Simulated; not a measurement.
# Ti: one candidate structure, part 3 of 3

Aim: relax Ti from this start, trigonal selenium type (P3_121, No. 152), and see where it ends.

DFT PBE, scalar-relativistic, plane waves, PAW.

## 5. Relaxing cell and atoms

Contents of input.yaml:

```yaml
crystal:
  lattice:
    - [-1.628176737, 1.628176737, 1.628176737]
    - [1.628176737, -1.628176737, 1.628176737]
    - [1.628176737, 1.628176737, -1.628176737]
  atoms:
    - { symbol: Ti, position: [0.0, 0.0, 0.0] }
basis:
  ecutwfc: 420
kpoints:
  mp_grid: { grid: [24, 24, 24] }
hamiltonian:
  xc: pbe
scf:
  occupations: { method: gaussian, width: 0.1 }
output:
  forces: true
  stress: true
  eigenvalues: true
relax:
  adjacent_minimum: "off"
  f_tol: 0.01
  max_steps: 80
  cell: { stress_tol: 0.05 }
```

The program printed:

```text
Warning: RAYON_NUM_THREADS=1 ignored (pool sized by the plan → 1); use --threads N
Engine: dft, x86_64-unknown-linux-gnu
Pseudopotentials: kind: paw
Pseudopotential: Ti, paw, valence charge 12, recommended cutoff 420 eV (normal), Ti.paw
Functional definition: PBE
  parameter kappa = 0.804
  parameter beta = 0.06672455060314922
  exchange = pbe_x(kappa = kappa, mu = beta*pi^2/3)
  correlation = pbe_c(beta = beta)
Crystal: 1 atoms, lattice volume = 17.265 Å³
Basis set: ecut = 420 eV, 321 PW (Γ), exchange–correlation on 40×40×40 points (8 copies of the dense FFT grid, shifted against one another)
Bands: 10, of which v1, the nominal top of the filled ones, is band 6 counted from 1 (5 counted from 0)
Symmetry: 48 space group operations
Space group: Im-3m (ITA 229), of the structure as read, at distance tolerance 2.6e-5 Å
k-points: 413 of 13824
Non-local potential: Ti, projectors of the file, l = 0: 3, l = 1: 2, l = 2: 3, l = 3: 1
PAW form: soft (Blöchl's): semilocal exchange-correlation on the pseudo side does not see the compensation charge
PAW one-centre angular grid: Ti, 590 points (default); XC on 64 Gauss nodes
Initial density: superposition of atomic densities (neutral atoms: chi_scale 0, normalization atom), corrected by the library's trained network
Initial wavefunctions: pseudopotential atomic-orbital guess
Functional: x = pbe(κ = 0.804, μ = 0.2195149727645171), c = pbe(β = 0.06672455060314922)
SCF iter   1: F=—  HF=-2499.561692 eV  |F-HF|=—  |Δ(HF+E_count)|=         —  Δρ=2.16e-3  dr2=6.97e-4  ethr=1.77e-3  ⟨swp⟩=4.4  Hψ=21866  notcnv=0
preconditioner: auto → none  [metal: Δε(μ)=0.004 eV  Ē_g=4.142 eV  σ=0.100 eV  W_gap=0.02  n_scr=0 (ndim 8)  ℏωp=17.9 eV  f_vac=0.000  D(μ)=2.24/eV (n_scr^D=42)]
SCF iter   2: F=—  HF=-2499.561478 eV  |F-HF|=—  |Δ(HF+E_count)|=   2.14e-4  Δρ=1.13e-3  dr2=9.76e-5  ethr=5.80e-6  ⟨swp⟩=2.0  Hψ=9450  notcnv=0
SCF iter   3: F=—  HF=-2499.561472 eV  |F-HF|=—  |Δ(HF+E_count)|=   5.81e-6  Δρ=4.85e-4  dr2=1.15e-5  ethr=8.13e-7  ⟨swp⟩=2.3  Hψ=6211  notcnv=0
SCF iter   4: F=—  HF=-2499.561488 eV  |F-HF|=—  |Δ(HF+E_count)|=   1.61e-5  Δρ=9.45e-5  dr2=5.53e-7  ethr=9.55e-8  ⟨swp⟩=2.5  Hψ=4959  notcnv=0
iter 5 did not close the SCF: its close was put off for the readings that it lacked (scf_convergence_deferred on its scf_iter line)
SCF iter   5: F=-2499.561489 eV  HF=-2499.561489 eV  |F-HF|=3.28e-9  |Δ(HF+E_count)|=   6.82e-7  Δρ=6.58e-6  dr2=2.33e-9  ethr=4.61e-9  ⟨swp⟩=2.0  Hψ=4930  notcnv=0
SCF iter   6: F=-2499.561489 eV  HF=-2499.561489 eV  |F-HF|=7.64e-11  |Δ(HF+E_count)|=   4.12e-9  Δρ=9.75e-7  dr2=1.61e-10  ethr=1.94e-11  ⟨swp⟩=2.1  Hψ=12839  notcnv=0
SCF 1 converged in 6 iterations: F = -2499.561489 eV  dr2 = 1.61e-10
relax step   1: F+E_penalty+E_count = -2499.56148899 eV  Δ(F+E_penalty+E_count) = +0.000e0 eV  max|allowed force component| = 0.000e0 eV/Å  Δτ_max = 0.0000 Å  P = -0.104 GPa  Ω = 17.265 Å³  (6 SCF iters, dr2 threshold 1.00e-7 eV, accepted)
Crystal: 1 atoms, lattice volume = 17.235 Å³
Initial density: handed on by an earlier stage of this run
Initial wavefunctions: those handed on with the density
iter 1 solved again at ethr=1.93e-9 eV; its pass at ethr=3.10e-3 eV (dr2=2.32e-7 eV) is discarded
SCF iter   1: F=—  HF=-2499.561493 eV  |F-HF|=—  |Δ(HF+E_count)|=         —  Δρ=4.08e-5  dr2=3.31e-7  ethr=1.93e-9  ⟨swp⟩=2.0  Hψ=26853  notcnv=0
preconditioner: auto → none  [metal: Δε(μ)=0.008 eV  Ē_g=4.160 eV  σ=0.100 eV  W_gap=0.05  n_scr=0 (ndim 8)  ℏωp=17.9 eV  f_vac=0.000  D(μ)=2.23/eV (n_scr^D=42)]
SCF iter   2: F=—  HF=-2499.561494 eV  |F-HF|=—  |Δ(HF+E_count)|=   1.17e-6  Δρ=2.52e-5  dr2=6.40e-8  ethr=1.93e-9  ⟨swp⟩=2.2  Hψ=6543  notcnv=0
SCF iter   3: F=-2499.561494 eV  HF=-2499.561494 eV  |F-HF|=1.58e-8  |Δ(HF+E_count)|=   1.08e-8  Δρ=7.30e-6  dr2=3.33e-9  ethr=2.27e-10  ⟨swp⟩=4.8  Hψ=17944  notcnv=0
SCF 2 converged in 3 iterations: F = -2499.561494 eV  dr2 = 3.33e-9
relax step   2: F+E_penalty+E_count = -2499.56149398 eV  Δ(F+E_penalty+E_count) = -4.988e-6 eV  max|allowed force component| = 0.000e0 eV/Å  Δτ_max = 0.0000 Å  P = +0.082 GPa  Ω = 17.235 Å³  energy of the carried Pulay correction = +2.819e-6 eV  (3 SCF iters, dr2 threshold 2.72e-8 eV, accepted)
Crystal: 1 atoms, lattice volume = 17.248 Å³
iter 1 solved again at ethr=3.12e-10 eV; its pass at ethr=3.10e-3 eV (dr2=3.74e-8 eV) is discarded
SCF iter   1: F=—  HF=-2499.561495 eV  |F-HF|=—  |Δ(HF+E_count)|=         —  Δρ=1.77e-5  dr2=5.98e-8  ethr=3.12e-10  ⟨swp⟩=2.0  Hψ=26863  notcnv=0
preconditioner: auto → none  [metal: Δε(μ)=0.009 eV  Ē_g=4.156 eV  σ=0.100 eV  W_gap=0.05  n_scr=0 (ndim 8)  ℏωp=17.9 eV  f_vac=0.000  D(μ)=2.23/eV (n_scr^D=42)]
SCF iter   2: F=-2499.561496 eV  HF=-2499.561496 eV  |F-HF|=6.22e-9  |Δ(HF+E_count)|=   1.21e-6  Δρ=7.62e-6  dr2=7.37e-9  ethr=1.40e-10  ⟨swp⟩=2.4  Hψ=14167  notcnv=0
SCF 3 converged in 2 iterations: F = -2499.561496 eV  dr2 = 7.37e-9
relax step   3: F+E_penalty+E_count = -2499.56149610 eV  Δ(F+E_penalty+E_count) = -2.116e-6 eV  max|allowed force component| = 0.000e0 eV/Å  Δτ_max = 0.0000 Å  P = -0.000 GPa  Ω = 17.248 Å³  energy of the carried Pulay correction = +1.580e-6 eV  (2 SCF iters, dr2 threshold 1.68e-8 eV, accepted)
Initial wavefunctions: pseudopotential atomic-orbital guess (no wavefunctions were taken with the density)
iter 1 solved again at ethr=4.85e-8 eV; its pass at ethr=3.10e-3 eV (dr2=5.82e-6 eV) is discarded
SCF iter   1: F=—  HF=-2499.561493 eV  |F-HF|=—  |Δ(HF+E_count)|=         —  Δρ=6.97e-6  dr2=6.10e-9  ethr=4.85e-8  ⟨swp⟩=2.0  Hψ=30951  notcnv=0
preconditioner: auto → none  [metal: Δε(μ)=0.009 eV  Ē_g=4.157 eV  σ=0.100 eV  W_gap=0.05  n_scr=0 (ndim 8)  ℏωp=17.9 eV  f_vac=0.000  D(μ)=2.23/eV (n_scr^D=42)]
SCF iter   2: F=—  HF=-2499.561494 eV  |F-HF|=—  |Δ(HF+E_count)|=   1.12e-6  Δρ=1.36e-6  dr2=3.52e-10  ethr=5.08e-11  ⟨swp⟩=2.0  Hψ=6634  notcnv=0
SCF iter   3: F=—  HF=-2499.561494 eV  |F-HF|=—  |Δ(HF+E_count)|=  3.32e-11  Δρ=6.25e-7  dr2=2.92e-11  ethr=2.93e-12  ⟨swp⟩=2.2  Hψ=6222  notcnv=0
SCF iter   4: F=-2499.561494 eV  HF=-2499.561494 eV  |F-HF|=3.18e-12  |Δ(HF+E_count)|=  5.32e-11  Δρ=1.33e-7  dr2=1.07e-12  ethr=1.00e-12  ⟨swp⟩=4.6  Hψ=13808  notcnv=0
SCF 4 converged in 4 iterations: F = -2499.561494 eV  dr2 = 1.07e-12
relax step   4: F+E_penalty+E_count = -2499.56149440 eV  Δ(F+E_penalty+E_count) = +1.699e-6 eV  max|allowed force component| = 0.000e0 eV/Å  Δτ_max = 0.0000 Å  P = -0.000 GPa  Ω = 17.248 Å³  stress off target by 4.10e-5 GPa  SCF on the basis re-selected at this cell (its energy is not comparable with the rows above)  (4 SCF iters)
basis re-selected at this cell: Δ(F+E_penalty+E_count) = +1.699e-6 eV, ΔP = +0.000 GPa vs the last step (what re-selecting the basis moved, of the pressure what is left beyond the Pulay correction that the steps carried, after the strain that the cell walked since its last selection, with what the two solves' SCF thresholds leave and, on support functions, any second-order correction that the steps lacked; it is no measure of the basis error at this ecutwfc). This SCF's stress stands 4.10e-5 GPa from its target on what of the cell is left free (relax.cell.stress_tol is 5.00e-2 GPa) and its largest allowed force component is 0.00e0 eV/Å (relax.f_tol is 1.00e-2 eV/Å): within both
SCF converged after 4 iterations
Free energy (F): -2499.561494 eV
Harris-Foulkes:  -2499.561494 eV  (|F-HF|=3.18e-12)
Internal energy: -2499.550335 eV  (E = F + TS)
E sigma→0 (E₀):  -2499.555915 eV
Entropy (-TS):   -0.011159 eV (-11.159 meV/atom)
Fermi energy:    13.235032 eV
--- Per-component energies (eV) ---
  E_band       = -155.292357
  E_kinetic    = 272.826764
  E_local      = -809.581521  (includes V_loc(G=0)·N_el)
  E_nonlocal   = 8.418158
  E_hartree    = 333.116157
  E_xc         = -97.472481
  E_vxc        = -121.949007  (∫ρ·V_xc dr)
  E_paw        = -1047.801148  (= ΣΔE_a)
  E_vpaw       = -171.239199  (= ΣTr[D̂ρ^β])
  E_aug_tail   = 0.000119  (compensation charges beyond the density's cutoff)
  E_ewald      = -1159.056384
  E_smearing   = -0.011159  (= −TS)
  E_closure    = 0.000000  (closes the sum)
  Σ components = -2499.561494   (vs F -2499.561494, Δ=0.00e0)
--- Forces (eV/Å), atoms counted from 1 ---
  atom   1  Ti     0.00000000    -0.00000000     0.00000000
  max |Σ_I F_I| component: 8.22e-31 eV/Å
--- Stress (GPa, compression-positive) ---
       -0.000041       0.000000       0.000000
        0.000000      -0.000041       0.000000
        0.000000      -0.000000      -0.000041
  P = ⅓ Tr σ = -0.0000 GPa (-0.000 kbar)
--- Band table (eV; the first three rows and the last of 413) ---
  k-point 0: bands = ["-43.2383", "-19.1016", "-19.1016", "-19.1016", "7.2922", "14.2336", "14.2336", "14.2336", "16.0108", "16.0108"]
  k-point 1: bands = ["-43.2360", "-19.1139", "-19.1054", "-19.1017", "7.3522", "14.2058", "14.2267", "14.2774", "15.9770", "16.0123"]
  k-point 2: bands = ["-43.2293", "-19.1499", "-19.1164", "-19.1019", "7.5299", "14.1251", "14.1998", "14.4075", "15.8893", "16.0177"]
  k-point 412: bands = ["-43.0067", "-19.5756", "-19.5756", "-19.5756", "11.1046", "11.1046", "17.1985", "17.1985", "17.1985", "21.6582"]
--- Relaxed structure (3 steps of the walk, 3 accepted, 1 SCFs on fresh bases) ---
  F+E_penalty+E_count = -2499.56149440 eV   max|allowed force component| = 0.000e0 eV/Å   (the final SCF, on the basis selected at the relaxed cell)
  cell:  # Å, volume = 17.2480 Å³
    - [-1.6276448661432328, 1.6276448661432328, 1.6276448661432328]
    - [1.6276448661432328, -1.6276448661432328, 1.6276448661432328]
    - [1.6276448661432328, 1.6276448661432328, -1.6276448661432328]
  atoms:
    - { symbol: Ti, position: [0.0, 0.0, 0.0] }
```

It took 20 s on 1 thread of an x86-64 CPU, shared host; peak memory 0.52 GiB.

The steps of the relaxation:

| step | energy from step 1 (eV/cell) | largest force component (eV/Å) | pressure (GPa) | volume (Å³) |
| --- | --- | --- | --- | --- |
| 1 | 0.0000 | 0.0000 | -0.10 | 17.26 |
| 2 | 0.0000 | 0.0000 | 0.08 | 17.23 |
| 3 | 0.0000 | 0.0000 | 0.00 | 17.25 |
| 4 | 0.0000 | 0.0000 | 0.00 | 17.25 |

Step 1 is the start. Step 4 repeats the geometry before it on a plane-wave basis chosen anew for that cell, so its energy need not be comparable with the rows above.

Lengths and angles in the start's conventional setting:

|  | before | after | change |
| --- | --- | --- | --- |
| a (Å) | 3.256 | 3.255 | 0.0 % |
| b (Å) | 3.256 | 3.255 | 0.0 % |
| c (Å) | 3.256 | 3.255 | 0.0 % |
| volume (Å³/atom) | 17.26 | 17.25 | -0.1 % |
| shortest distance (Å) | 2.820 | 2.819 | 0.0 % |
| space group (0.01 Å) | Im-3m | Im-3m | same |

Forces and stress were held to the start's 48 operations: a distortion of lower symmetry was not tested.

## 6. Results

What follows sums up all 3 parts. Changes of volume or cell count from the first structure of part 1.

```
           quantity                                                                      value
cell (conventional)  a = 3.255 Å, b = 3.255 Å, c = 3.255 Å, α = 90.00°, β = 90.00°, γ = 90.00°
        space group                                                            Im-3m (No. 229)
             volume                                                              17.25 Å³/atom
    gap on the mesh                                                               none (metal)
```

The structure ended in another space group than at the start: P3_121 to Im-3m.
